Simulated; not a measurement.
# ReS2: one candidate structure, part 2 of 3

Aim: relax ReS2 from this start, cubic Laves (C15) type (Fd-3m, No. 227), and see where it ends.

DFT PBE, scalar-relativistic, plane waves, PAW. Earlier steps stand in the parts before.

## Step 4: Relaxing cell and atoms (candidate A)

Input file input.yaml:

```yaml
crystal:
  lattice:
    - [0.0, 3.5226642874, 3.5226642874]
    - [3.5226642874, 0.0, 3.5226642874]
    - [3.5226642874, 3.5226642874, 0.0]
  atoms:
    - { symbol: Re, position: [0.5, 0.5, 0.5], spin: 0.68 }
    - { symbol: Re, position: [0.75, 0.75, 0.75], spin: 0.68 }
    - { symbol: S, position: [0.125, 0.125, 0.125] }
    - { symbol: S, position: [0.625, 0.125, 0.125] }
    - { symbol: S, position: [0.125, 0.125, 0.625] }
    - { symbol: S, position: [0.125, 0.625, 0.125] }
basis:
  ecutwfc: 420
kpoints:
  mp_grid: { grid: [10, 10, 10] }
hamiltonian:
  xc: pbe
scf:
  occupations: { method: gaussian, width: 0.1 }
output:
  forces: true
  stress: true
  eigenvalues: true
  populations: true
  write_density: true
  write_potential: true
  elf: true
  volumetric_format: npy
magnetization:
  spin_polarized: true
relax:
  adjacent_minimum: "off"
  f_tol: 0.01
  max_steps: 80
  cell: { stress_tol: 0.05 }
```

On the command line:

```sh
$ dft run input.yaml --threads 1 --pin off --max-ram 2560MiB --backend cpu --events-out ev --progress --plain --runs-dir out
```

Standard output:

```text
Warning: RAYON_NUM_THREADS=1 ignored (pool sized by the plan → 1); use --threads N
Engine: dft, x86_64-unknown-linux-gnu
Pseudopotentials: kind: paw
Pseudopotential: Re, paw, valence charge 15, recommended cutoff 420 eV (normal), Re.paw
Pseudopotential: S, paw, valence charge 6, recommended cutoff 420 eV (normal), S.paw
Functional definition: PBE
  parameter kappa = 0.804
  parameter beta = 0.06672455060314922
  exchange = pbe_x(kappa = kappa, mu = beta*pi^2/3)
  correlation = pbe_c(beta = beta)
Crystal: 6 atoms, lattice volume = 87.427 Å³
Basis set: ecut = 420 eV, 1687 PW (Γ), exchange–correlation on 72×72×72 points (8 copies of the dense FFT grid, shifted against one another)
Bands: 34, of which v1, the nominal top of the filled ones, is band 27 counted from 1 (26 counted from 0)
Symmetry: 48 space group operations
Space group: Fd-3m (ITA 227), of the structure as read, at distance tolerance 4.4e-5 Å
Magnetic group: BNS 227.128 (UNI 1630), of the structure as read, at distance tolerance 4.4e-5 Å
k-points: 47 of 1000
Non-local potential: Re, projectors of the file, l = 0: 3, l = 1: 2, l = 2: 2, l = 3: 1
Non-local potential: S, projectors of the file, l = 0: 2, l = 1: 2, l = 2: 2
PAW form: soft (Blöchl's): semilocal exchange-correlation on the pseudo side does not see the compensation charge
PAW one-centre angular grid: Re, 590 points (default); XC on 64 Gauss nodes
PAW one-centre angular grid: S, 110 points (default); XC on 64 Gauss nodes
Initial density: superposition of atomic densities (chi_scale 0.1, normalization cell, long waves kept (reshape's long-wave potential 0.00 eV rms))
Starting moments: Σ|m| = 1.36 μB on 2 of 6 sites
Initial wavefunctions: pseudopotential atomic-orbital guess
Functional: x = pbe(κ = 0.804, μ = 0.2195149727645171), c = pbe(β = 0.06672455060314922)
SCF iter   1: F=—  HF=-25333.438589 eV  |F-HF|=—  |Δ(HF+E_count)|=         —  Δρ=2.22e-2 (↑2.02e-2 ↓2.22e-2)  dr2=3.84e0  dr2_m=1.45e-2  M=0.957 μB ∫|m|=1.045 μB  β_m=0.30  ethr=3.10e-3  ⟨swp⟩=5.1  Hψ=12093  notcnv=0
Mixer restart at iter 1: flushing history
preconditioner: auto → Kerker (q_TF=auto, 2.518 Å⁻¹)  [metal: Δε(μ)=0.003 eV  Ē_g=7.337 eV  σ=0.100 eV  W_gap=0.01  n_scr=14 (ndim 8)  ℏωp=24.5 eV  f_vac=0.000  D(μ)=5.13/eV (n_scr^D=58)]
spin=Collinear: Kerker preconditioning applied to the charge; magnetization (m = ρ↑ − ρ↓) channel mixes plain (no charge-response kernel on spin).
SCF iter   2: F=—  HF=-25333.611344 eV  |F-HF|=—  |Δ(HF+E_count)|=   1.73e-1  Δρ=1.64e-2 (↑1.47e-2 ↓1.64e-2)  dr2=2.08e0  dr2_m=9.61e-3  M=0.899 μB ∫|m|=1.002 μB  β_m=0.65  ethr=3.10e-3  ⟨swp⟩=1.1  Hψ=3953  notcnv=0  defer=5
SCF iter   3: F=—  HF=-25333.328074 eV  |F-HF|=—  |Δ(HF+E_count)|=   2.83e-1  Δρ=5.18e-3 (↑5.18e-3 ↓3.29e-3)  dr2=6.97e-2  dr2_m=1.58e-3  M=0.720 μB ∫|m|=0.828 μB  β_m=0.82  ethr=3.10e-3  ⟨swp⟩=2.5  Hψ=5516  notcnv=0  defer=99
SCF iter   4: F=—  HF=-25333.417579 eV  |F-HF|=—  |Δ(HF+E_count)|=         —  Δρ=4.64e-3 (↑3.47e-3 ↓4.64e-3)  dr2=7.69e-3  dr2_m=1.24e-2  M=0.430 μB ∫|m|=0.514 μB  β_m=0.82  ethr=1.29e-4  ⟨swp⟩=2.0  Hψ=6620  notcnv=0  defer=99
Mixer restart at iter 4: flushing history
SCF iter   5: F=—  HF=-25333.423439 eV  |F-HF|=—  |Δ(HF+E_count)|=   5.86e-3  Δρ=2.59e-3 (↑2.14e-3 ↓2.59e-3)  dr2=1.90e-3  dr2_m=4.35e-3  M=0.321 μB ∫|m|=0.386 μB  β_m=0.91  ethr=1.42e-5  ⟨swp⟩=2.1  Hψ=5022  notcnv=0  defer=98
SCF iter   6: F=—  HF=-25333.423869 eV  |F-HF|=—  |Δ(HF+E_count)|=   4.31e-4  Δρ=1.31e-3 (↑1.31e-3 ↓6.54e-4)  dr2=1.43e-3  dr2_m=7.17e-4  M=0.164 μB ∫|m|=0.196 μB  β_m=0.96  ethr=3.51e-6  ⟨swp⟩=2.0  Hψ=5670  notcnv=0  defer=96
SCF iter   7: F=—  HF=-25333.424295 eV  |F-HF|=—  |Δ(HF+E_count)|=   4.26e-4  Δρ=7.34e-4 (↑7.34e-4 ↓6.27e-4)  dr2=1.19e-4  dr2_m=3.60e-4  M=0.119 μB ∫|m|=0.142 μB  β_m=0.98  ethr=2.66e-6  ⟨swp⟩=2.5  Hψ=5270  notcnv=0  defer=98
SCF iter   8: F=—  HF=-25333.424513 eV  |F-HF|=—  |Δ(HF+E_count)|=   2.18e-4  Δρ=2.86e-4 (↑2.86e-4 ↓2.86e-4)  dr2=9.22e-6  dr2_m=6.40e-5  M=0.052 μB ∫|m|=0.061 μB  β_m=0.99  ethr=2.21e-7  ⟨swp⟩=2.0  Hψ=5791  notcnv=0  defer=98
SCF iter   9: F=—  HF=-25333.424558 eV  |F-HF|=—  |Δ(HF+E_count)|=   4.44e-5  Δρ=6.69e-5 (↑5.91e-5 ↓6.69e-5)  dr2=7.74e-7  dr2_m=3.03e-6  M=-0.010 μB ∫|m|=0.012 μB  β_m=0.99  ethr=1.71e-8  ⟨swp⟩=3.1  Hψ=7117  notcnv=0  defer=98
SCF iter  10: F=—  HF=-25333.424559 eV  |F-HF|=—  |Δ(HF+E_count)|=   1.50e-6  Δρ=9.10e-6 (↑9.10e-6 ↓7.40e-6)  dr2=1.96e-8  dr2_m=4.95e-8  M=-0.001 μB ∫|m|=0.002 μB  β_m=1.00  ethr=1.43e-9  ⟨swp⟩=2.3  Hψ=5848  notcnv=0  defer=98
SCF iter  11: F=—  HF=-25333.424559 eV  |F-HF|=—  |Δ(HF+E_count)|=   4.42e-8  Δρ=1.22e-6 (↑9.85e-7 ↓1.22e-6)  dr2=8.70e-10  dr2_m=8.21e-10  M=-0.000 μB ∫|m|=0.000 μB  β_m=1.00  ethr=3.63e-11  ⟨swp⟩=2.4  Hψ=6023  notcnv=0  defer=98
SCF iter  12: F=—  HF=-25333.424559 eV  |F-HF|=—  |Δ(HF+E_count)|=  8.99e-10  Δρ=9.40e-8 (↑7.88e-8 ↓9.40e-8)  dr2=3.86e-11  dr2_m=9.99e-13  M=-0.000 μB ∫|m|=0.000 μB  β_m=1.00  ethr=1.61e-12  ⟨swp⟩=2.0  Hψ=5790  notcnv=0  defer=98
SCF iter  13: F=-25333.424559 eV  HF=-25333.424559 eV  |F-HF|=3.64e-12  |Δ(HF+E_count)|=  7.28e-12  Δρ=3.38e-8 (↑1.85e-8 ↓3.38e-8)  dr2=5.62e-12  dr2_m=7.42e-14  M=0.000 μB ∫|m|=0.000 μB  ethr=1.00e-12  ⟨swp⟩=8.1  Hψ=15422  notcnv=0
WARN: the starting moments were not kept: the SCF closed with an absolute magnetisation of 3.6e-6 μB, where they sum to 1.36 μB in size (2 sites). That is at most 0.1 of that sum. Measured as dr2_m measures the in/out step, that magnetisation stands 1.8e-12 eV from none, at or under the dr2_threshold of 1.0e-7 eV: it is no larger than a step whose dr2_m would equal this threshold. The system may hold no moment; this SCF shows only that its start led to no more than that. To try another start: raise the starting moments (crystal.atoms[].spin, magnetization.per_species, magnetization.initial_magnetization, or on a non-collinear deck that types none of these the spinor_matrix: blocks that start its atoms; where the total moment is fixed, keep their sum and leave initial_magnetization as it is; typed ones take the place of any that the run laid by itself, positive ones on a crystal's lanthanoids without a Hubbard term where scf.initial_density.shell_occupations: [] is typed) or, if the notice of its spin-set hold's release reads "site moments contracting" or "site moments show no strong build", lengthen the hold (scf.mixing.spin_hold: { on: { confirm: 4 } }). Each may lead to a state that holds a moment. A second SCF, from the converged charge density, with the starting moments and any scf.initial_density.shell_occupations laid on it anew, would have followed, and was not run: the deck does not ask for one (magnetization.retry_lost_moments is false, the default). To let it run, set magnetization.retry_lost_moments: true and run the deck again, where that key's refused combinations let it; where memory then withholds it, that run's warning says so.
SCF 1 converged in 13 iterations: F = -25333.424559 eV  dr2 = 5.62e-12
relax step   1: F+E_penalty+E_count = -25333.42455937 eV  Δ(F+E_penalty+E_count) = +0.000e0 eV  max|allowed force component| = 2.776e-17 eV/Å  Δτ_max = 0.0000 Å  P = -1.305 GPa  Ω = 87.427 Å³  (13 SCF iters, accepted)
[... 18 lines left out ...]
relax step   2: F+E_penalty+E_count = -25333.42831614 eV  Δ(F+E_penalty+E_count) = -3.757e-3 eV  max|allowed force component| = 4.318e-17 eV/Å  Δτ_max = 0.0000 Å  P = +0.008 GPa  Ω = 86.575 Å³  energy of the carried Pulay correction = +2.750e-4 eV  (9 SCF iters, dr2 threshold 6.00e-7 eV, accepted)
[... 14 lines left out ...]
relax step   3: F+E_penalty+E_count = -25333.42801143 eV  Δ(F+E_penalty+E_count) = +3.047e-4 eV  max|allowed force component| = 7.556e-17 eV/Å  Δτ_max = 0.0000 Å  P = +0.009 GPa  Ω = 86.575 Å³  stress off target by 8.63e-3 GPa  SCF on the basis re-selected at this cell (its energy is not comparable with the rows above)  (8 SCF iters)
basis re-selected at this cell: Δ(F+E_penalty+E_count) = +3.047e-4 eV, ΔP = +0.000 GPa vs the last step (what re-selecting the basis moved, of the pressure what is left beyond the Pulay correction that the steps carried, after the strain that the cell walked since its last selection, with what the two solves' SCF thresholds leave and, on support functions, any second-order correction that the steps lacked; it is no measure of the basis error at this ecutwfc). This SCF's stress stands 8.63e-3 GPa from its target on what of the cell is left free (relax.cell.stress_tol is 5.00e-2 GPa) and its largest allowed force component is 7.56e-17 eV/Å (relax.f_tol is 1.00e-2 eV/Å): within both
SCF converged after 8 iterations
Magnetization: 0.0000 μB (27.0000 up, 27.0000 down)
Absolute magnetization: 0.0000 μB (∫|ρ↑−ρ↓|, with the PAW one-centre terms)
Spin contamination: 0.0000 ħ² per cell (⟨S²⟩ above its minimum at these occupations)
Per-site moments (μB) at R_I (Å): [(1.9104930688263522e-6, 1.200919433619361), (1.9104930688964967e-6, 1.2009194336193607), (-5.3525063296881397e-8, 1.0241475341320867), (-5.352506325647568e-8, 1.0241475341320867), (-5.352506318886518e-8, 1.0241475341320867), (-5.3525063241342975e-8, 1.0241475341320867)]
Free energy (F): -25333.428011 eV
Harris-Foulkes:  -25333.428011 eV  (|F-HF|=3.27e-11)
Internal energy: -25333.397913 eV  (E = F + TS)
E sigma→0 (E₀):  -25333.412962 eV
Entropy (-TS):   -0.030099 eV (-5.016 meV/atom)
Fermi energy:    16.256044 eV
--- Per-component energies (eV) ---
  E_band       = -186.587964
  E_kinetic    = 1500.321524
  E_local      = -2340.137087  (includes V_loc(G=0)·N_el)
  E_nonlocal   = 225.065314
  E_hartree    = 843.479336
  E_xc         = -1190.757318
  E_vxc        = -951.687530  (∫ρ·V_xc dr)
  E_paw        = -19720.020901  (= ΣΔE_a)
  E_vpaw       = -307.108976  (= ΣTr[D̂ρ^β])
  E_aug_tail   = -0.000147  (compensation charges beyond the density's cutoff)
  E_ewald      = -4651.348633
  E_smearing   = -0.030099  (= −TS)
  E_closure    = -0.000000  (closes the sum)
  Σ components = -25333.428011   (vs F -25333.428011, Δ=0.00e0)
--- Forces (eV/Å), atoms counted from 1 ---
  atom   1  Re    -0.00000000    -0.00000000    -0.00000000
  atom   2  Re     0.00000000     0.00000000     0.00000000
  atom   3  S     -0.00000000    -0.00000000     0.00000000
  atom   4  S      0.00000000    -0.00000000     0.00000000
  atom   5  S     -0.00000000    -0.00000000    -0.00000000
  atom   6  S      0.00000000    -0.00000000    -0.00000000
  max |Σ_I F_I| component: 1.85e-17 eV/Å
--- Stress (GPa, compression-positive) ---
        0.008628       0.000000       0.000000
        0.000000       0.008628       0.000000
        0.000000       0.000000       0.008628
  P = ⅓ Tr σ = 0.0086 GPa (0.086 kbar)
--- Band table (eV; the first three rows and the last of 94) ---
  k-point 0 ↑: bands = ["-64.0952", "-64.0759", "-26.0108", "-26.0108", "-26.0108", "-25.8893", "-25.8893", "-25.8893", "-2.5475", "3.4788", "3.4788", "3.4788", "5.4606", "8.0411", "8.0411", "8.0411", "9.0444", "9.0444", "12.6519", "14.3978", "14.3978", "14.3978", "16.3371", "16.3371", "17.3672", "17.3672", "17.3672", "17.3962", "17.3962", "17.3962", "17.6684", "17.6684", "18.2099", "18.2099"]
[... 3 lines left out ...]
--- Relaxed structure (2 steps of the walk, 2 accepted, 1 SCFs on fresh bases) ---
  F+E_penalty+E_count = -25333.42801143 eV   max|allowed force component| = 7.556e-17 eV/Å   (the final SCF, on the basis selected at the relaxed cell)
  cell:  # Å, volume = 86.5746 Å³
    - [-2.0301872943568366e-34, 3.511183836704386, 3.511183836704386]
    - [3.511183836704386, -1.5286116098686772e-34, 3.511183836704386]
    - [3.511183836704386, 3.511183836704386, 7.961518801399364e-37]
  atoms:
    - { symbol: Re, position: [0.5, 0.5, 0.5] }
    - { symbol: Re, position: [0.75, 0.75, 0.75] }
    - { symbol: S, position: [0.125, 0.125, 0.125] }
    - { symbol: S, position: [0.625, 0.125, 0.125] }
    - { symbol: S, position: [0.125, 0.125, 0.625] }
    - { symbol: S, position: [0.125, 0.625, 0.125] }
--- Löwdin populations: 6 sites ---
  site symbol       q [e]    m [muB]
     0     Re     14.7788     0.0000
     1     Re     14.7788     0.0000
     2      S      5.8765    -0.0000
     3      S      5.8765    -0.0000
     4      S      5.8765    -0.0000
     5      S      5.8765    -0.0000
  spilling = 0.017343 (of n_electrons = 54.000000)
```

Wall time 67 s (1 thread of Intel Xeon Platinum 8375C at 2.90GHz (Ice Lake), shared host); peak memory 0.58 GiB.

The steps of the relaxation:

| step | E - E(step 1) (eV/cell) | largest force component (eV/Å) | pressure (GPa) | volume (Å³) |
| --- | --- | --- | --- | --- |
| 1 | 0.0000 | 0.0000 | -1.31 | 87.43 |
| 2 | -0.0038 | 0.0000 | 0.01 | 86.57 |
| 3 | -0.0035 | 0.0000 | 0.01 | 86.57 |

Step 1 is the start. Step 3 repeats the geometry before it on a plane-wave basis chosen anew for that cell, so its energy need not be comparable with the rows above.

Lengths and angles in the start's conventional setting:

|  | before | after | change |
| --- | --- | --- | --- |
| a (Å) | 7.045 | 7.022 | -0.3 % |
| b (Å) | 7.045 | 7.022 | -0.3 % |
| c (Å) | 7.045 | 7.022 | -0.3 % |
| volume (Å³/atom) | 14.57 | 14.43 | -1.0 % |
| shortest distance (Å) | 2.491 | 2.483 | -0.3 % |
| space group (0.01 Å) | Fd-3m | Fd-3m | same |

The run keeps the 48 symmetry operations of the start, so it could not have lowered the symmetry.

Per atom:

| atom | Löwdin electrons |
| --- | --- |
| Re1 | 14.78 |
| Re2 | 14.78 |
| S3 | 5.88 |
| S4 | 5.88 |
| S5 | 5.88 |
| S6 | 5.88 |

The Löwdin counts miss 0.94 of the 54 electrons, which the atomic orbitals do not span, so they are no charges.

The maps below are laid out on this run's own conventional cell (a, b, c = 7.022, 7.022, 7.022 Å).

Density in a lattice plane of the grid's cell (edges 7.02 and 7.02 Å, at 0.125 of the third edge), which holds S.

Ten even steps from '0' (0.20 e/Å³) to '9' (1.37 e/Å³):
```
210000000125642000257775
310000000011210001375257
310001211000000001375257
200024652100000001257775
000137973100023432123432
000125642000257775210000
000011210001375257310000
211000000001375257310001
652100000001257775200024
973100023432123432000137
642000257775210000000125
210001375257310000000011
000001375257310001211000
000001257775200024652100
023432123432000137973100
257775210000000125642000
375257310000000011210001
375257310001211000000001
257775200024652100000001
123432000137973100023432
```
Columns run along the first of these edges and rows up along the second, over one cell in 24 and 20 even steps from the bottom left corner. Atoms in the plane (fractional): S at (0.12, 0.12), S at (0.62, 0.62), S at (0.38, 0.38), S at (0.88, 0.88).

ELF in the same plane.

Ten even steps from '0' (0.12) to '9' (0.80):
```
622332123323321013799899
940000125542110014993039
941001124552100004993039
731012332332123322699899
311123432111379985358997
123323321013799899622332
125542110014993039940000
124552100004993039941001
332332123322699899731012
432111379985358997311123
321013799899622332123323
110014993039940000125542
100004993039941001124552
123322699899731012332332
379985358997311123432111
799899622332123323321013
993039940000125542110014
993039941001124552100004
699899731012332332123322
358997311123432111379985
```
Columns run along the first of these edges and rows up along the second, over one cell in 24 and 20 even steps from the bottom left corner. Atoms in the plane (fractional): S at (0.12, 0.12), S at (0.62, 0.62), S at (0.38, 0.38), S at (0.88, 0.88).

Both are smooth fields of the valence electrons: close to the nuclei they are not physical.

The highest ELF values outside the cores: 0.83 in the shell around S, 0.7 Å from S; 0.54 on the Re–Re line, 1.5 Å from Re.

## Step 5: Changing settings: ecutwfc 40.4 Ry, dispersion d3bjatm

Input file input.yaml:

```yaml
crystal:
  lattice:
    - [0.0, 3.5111838367, 3.5111838367]
    - [3.5111838367, 0.0, 3.5111838367]
    - [3.5111838367, 3.5111838367, 0.0]
  atoms:
    - { symbol: Re, position: [0.5, 0.5, 0.5], spin: 0.68 }
    - { symbol: Re, position: [0.75, 0.75, 0.75], spin: 0.68 }
    - { symbol: S, position: [0.125, 0.125, 0.125] }
    - { symbol: S, position: [0.625, 0.125, 0.125] }
    - { symbol: S, position: [0.125, 0.125, 0.625] }
    - { symbol: S, position: [0.125, 0.625, 0.125] }
basis:
  ecutwfc: "40.4 Ry"
kpoints:
  mp_grid: { grid: [10, 10, 10] }
hamiltonian:
  xc: pbe
  dispersion: d3bjatm
scf:
  occupations: { method: gaussian, width: 0.1 }
output:
  forces: true
  eigenvalues: true
  stress: true
magnetization:
  spin_polarized: true
```

On the command line:

```sh
$ dft run input.yaml --threads 1 --pin off --max-ram 2560MiB --backend cpu --events-out ev --progress --plain --runs-dir out
```

Standard output (excerpt; [...] marks lines left out):

```text
Warning: RAYON_NUM_THREADS=1 ignored (pool sized by the plan → 1); use --threads N
[...]
[... 4 set-up lines as earlier in the session ...]
[...]
Crystal: 6 atoms, lattice volume = 86.575 Å³
Basis set: ecut = 549.6700021689576 eV, 2637 PW (Γ), exchange–correlation on 80×80×80 points (8 copies of the dense FFT grid, shifted against one another)
[...]
WARN: the starting moments were not kept: the SCF closed with an absolute magnetisation of 4.7e-5 μB, where they sum to 1.36 μB in size (2 sites). That is at most 0.1 of that sum. Measured as dr2_m measures the in/out step, that magnetisation stands 3.1e-10 eV from none, at or under the [...]
Fermi energy:    16.256051 eV
[...]
--- Forces (eV/Å), atoms counted from 1 ---
  atom   1  Re     0.00000000    -0.00000000    -0.00000000
  atom   2  Re     0.00000000    -0.00000000     0.00000000
  atom   3  S      0.00000000    -0.00000000     0.00000000
  atom   4  S      0.00000000     0.00000000    -0.00000000
  atom   5  S      0.00000000     0.00000000     0.00000000
  atom   6  S      0.00000000    -0.00000000     0.00000000
[...]
--- Stress (GPa, compression-positive) ---
       -4.838787      -0.000000       0.000000
        0.000000      -4.838787      -0.000000
        0.000000      -0.000000      -4.838787
  P = ⅓ Tr σ = -4.8388 GPa (-48.388 kbar)
--- Band table (eV; the first three rows and the last of 94) ---
[...]
```

Wall time 28 s (1 thread of Intel Xeon Platinum 8375C at 2.90GHz (Ice Lake), shared host); peak memory 0.65 GiB.

| run | ending | energy change | pressure (GPa) | gap (eV) | force (eV/Å) | cycles | time |
| --- | --- | --- | --- | --- | --- | --- | --- |
| step 4 | converged | 0 | 0.0 | 0.00 | 0.00 | - | 67 s |
| variant | converged | -461.8 meV/atom (offset of the dispersion model) | -4.8 | 0.00 | 0.00 | 11 | 28 s |

Changing the cutoff and dispersion term moves the energy by -461.8 meV/atom, and the pressure goes from 0.0 to -4.8 GPa.

## Step 6: Reference for the rattle test (candidate A)

Input file input.yaml:

```yaml
crystal:
  lattice:
    - [0.0, 3.5111838367, 3.5111838367]
    - [3.5111838367, 0.0, 3.5111838367]
    - [3.5111838367, 3.5111838367, 0.0]
  atoms:
    - { symbol: Re, position: [0.5, 0.5, 0.5] }
    - { symbol: Re, position: [0.75, 0.75, 0.75] }
    - { symbol: S, position: [0.125, 0.125, 0.125] }
    - { symbol: S, position: [0.625, 0.125, 0.125] }
    - { symbol: S, position: [0.125, 0.125, 0.625] }
    - { symbol: S, position: [0.125, 0.625, 0.125] }
basis:
  ecutwfc: 420
kpoints:
  mp_grid: { grid: [6, 6, 6] }
hamiltonian:
  xc: pbe
scf:
  occupations: { method: gaussian, width: 0.1 }
output:
  forces: true
  stress: true
  eigenvalues: true
```

On the command line:

```sh
$ dft run input.yaml --threads 1 --pin off --max-ram 2560MiB --backend cpu --events-out ev --progress --plain --runs-dir out
```

Standard output (excerpt; [...] marks lines left out):

```text
[...]
SCF converged after 7 iterations
Free energy (F): -25333.406327 eV
[...]
E sigma→0 (E₀):  -25333.389690 eV
Entropy (-TS):   -0.033274 eV (-5.546 meV/atom)
Fermi energy:    16.255180 eV
[...]
--- Forces (eV/Å), atoms counted from 1 ---
  atom   1  Re     0.00000000     0.00000000    -0.00000000
  atom   2  Re     0.00000000     0.00000000     0.00000000
  atom   3  S      0.00000000    -0.00000000    -0.00000000
  atom   4  S      0.00000000    -0.00000000    -0.00000000
  atom   5  S      0.00000000    -0.00000000     0.00000000
  atom   6  S      0.00000000    -0.00000000     0.00000000
[...]
--- Stress (GPa, compression-positive) ---
        0.164402       0.000000       0.000000
        0.000000       0.164402       0.000000
        0.000000       0.000000       0.164402
  P = ⅓ Tr σ = 0.1644 GPa (1.644 kbar)
--- Band table (eV; the first three rows and the last of 16) ---
[...]
```

Wall time 2.3 s (1 thread of Intel Xeon Platinum 8375C at 2.90GHz (Ice Lake), shared host); peak memory 0.41 GiB.

[end of part 2 of 3]
